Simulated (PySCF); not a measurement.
# At²⁺ (quartet): changing the method, part 3 of 3

PySCF 2.14.0; each run moves one setting of the base script, with the edits that it forces. Earlier steps stand in the parts before.

### Step 6. RHF

Variant 4 changes SCF type: UHF → RHF.

The input, input.py:

```python
from pyscf import gto, scf, mp

mol = gto.M(
    atom='At 0 0 0',
    basis='def2-svpd',
    ecp={'At': 'def2-svpd'},
    charge=2,
    spin=3,
    verbose=4,
)
mf = scf.RHF(mol)
mf.kernel()
mp.MP2(mf, frozen=4).kernel()
mf.dip_moment()
print('orbital energies (hartree):', mf.mo_energy[..., max(0, mol.nelec[1]-3):mol.nelec[0]+3].round(4))
```

The run is started by

```bash
$ OMP_NUM_THREADS=1 python input.py
```

The program printed:

```text
[... 35 set-up lines left out, the same as in an earlier log ...]
init E= -228.238008718643
  HOMO = -1.142639787355  LUMO = -0.328851847364525  gap/eV = 22.14430
cycle= 1 E= -260.219230561536  delta_E=  -32  |g|= 1.18  |ddm|= 8.42
  HOMO = -0.735976408888931  LUMO = -0.297960805266188  gap/eV = 11.91901
cycle= 2 E= -260.404103491322  delta_E= -0.185  |g|= 0.214  |ddm|= 1.79
  HOMO = -0.825498666599569  LUMO = -0.310236347724025  gap/eV = 14.02100
cycle= 3 E= -260.410192434335  delta_E= -0.00609  |g|= 0.0204  |ddm|= 0.252
  HOMO = -0.815898053645277  LUMO = -0.307851114658002  gap/eV = 13.82466
cycle= 4 E= -260.410268227092  delta_E= -7.58e-05  |g|= 0.00107  |ddm|= 0.0321
  HOMO = -0.815653857083021  LUMO = -0.307742111612615  gap/eV = 13.82098
cycle= 5 E= -260.410268600417  delta_E= -3.73e-07  |g|= 5.72e-05  |ddm|= 0.00282
  HOMO = -0.815653594083725  LUMO = -0.307736051468375  gap/eV = 13.82114
cycle= 6 E= -260.41026860281  delta_E= -2.39e-09  |g|= 1.06e-05  |ddm|= 0.000202
  HOMO = -0.815659136425233  LUMO = -0.307737245865333  gap/eV = 13.82126
cycle= 7 E= -260.410268602862  delta_E= -5.22e-11  |g|= 4.9e-07  |ddm|= 2.89e-05
  HOMO = -0.81565886358642  LUMO = -0.307737151914193  gap/eV = 13.82125
Extra cycle  E= -260.410268602862  delta_E= -5.68e-13  |g|= 9.09e-08  |ddm|= 1.64e-06
converged SCF energy = -260.410268602862

WARN: RMP2 method does not support ROHF method. ROHF object is converted to UHF object and UMP2 method is called.

******** <class 'pyscf.mp.ump2.UMP2'> ********
nocc = (np.int64(9), np.int64(6)), nmo = (31, 31)
frozen orbitals 4
E(UMP2) = -260.464055189848  E_corr = -0.0537865869856621
E(SCS-UMP2) = -260.460517510701  E_corr = -0.0502489078389826
E_corr(same-spin) = -0.0164942267813213
E_corr(oppo-spin) = -0.0372923602043407

WARN: System has nonzero charge 2; the dipole moment is origin-dependent.
Location of origin: [0. 0. 0.]

Dipole moment(X, Y, Z, Debye): -0.00000,  0.00000, -0.00000
orbital energies (hartree): [-2.5159 -2.5159 -1.5548 -0.8157 -0.8157 -0.8157 -0.3077 -0.2424 -0.2424]
```

It took 0.88 s on 1 thread of Intel Xeon Platinum 8488C, shared host.

Outcome: E(SCF) = -260.410269 Eh (+0.0741 eV from the base), 7 cycles, E(MP2) − E(SCF) = -0.05379 Eh.

On these ROHF orbitals the MP2 class gives a UMP2 expression without the singles term, not ROMP2.

### Step 7. Comparison

This closing draws on all 3 parts.

```csv
run,E(SCF) (hartree),from base (eV),cycles,"gap, α spin (eV)",after the SCF
base,-260.412991,0,7,19.95,"MP2 correlation -1.444 eV, core frozen"
"hf,lyp (UKS)",-261.288535,not comparable,7,20.33,n/a
MP2,-260.412991,0.0000,7,19.95,MP2 correlation -1.747 eV
CASSCF (ROHF),-260.410269,+0.0741,7,n/a,CASSCF correlation -0.461 eV
RHF,-260.410269,+0.0741,7,n/a,"MP2 correlation -1.464 eV, core frozen"
```

Wall time on 1 thread of Intel Xeon Platinum 8488C, shared host, start-up included: base 1.2 s; hf,lyp (UKS) 1.5 s; MP2 1.4 s; CASSCF (ROHF) 5.2 s; RHF 0.88 s.

A lower total energy from another functional means nothing by itself. The dearest run is “CASSCF (ROHF)”, at 5.2 s against 1.2 s.
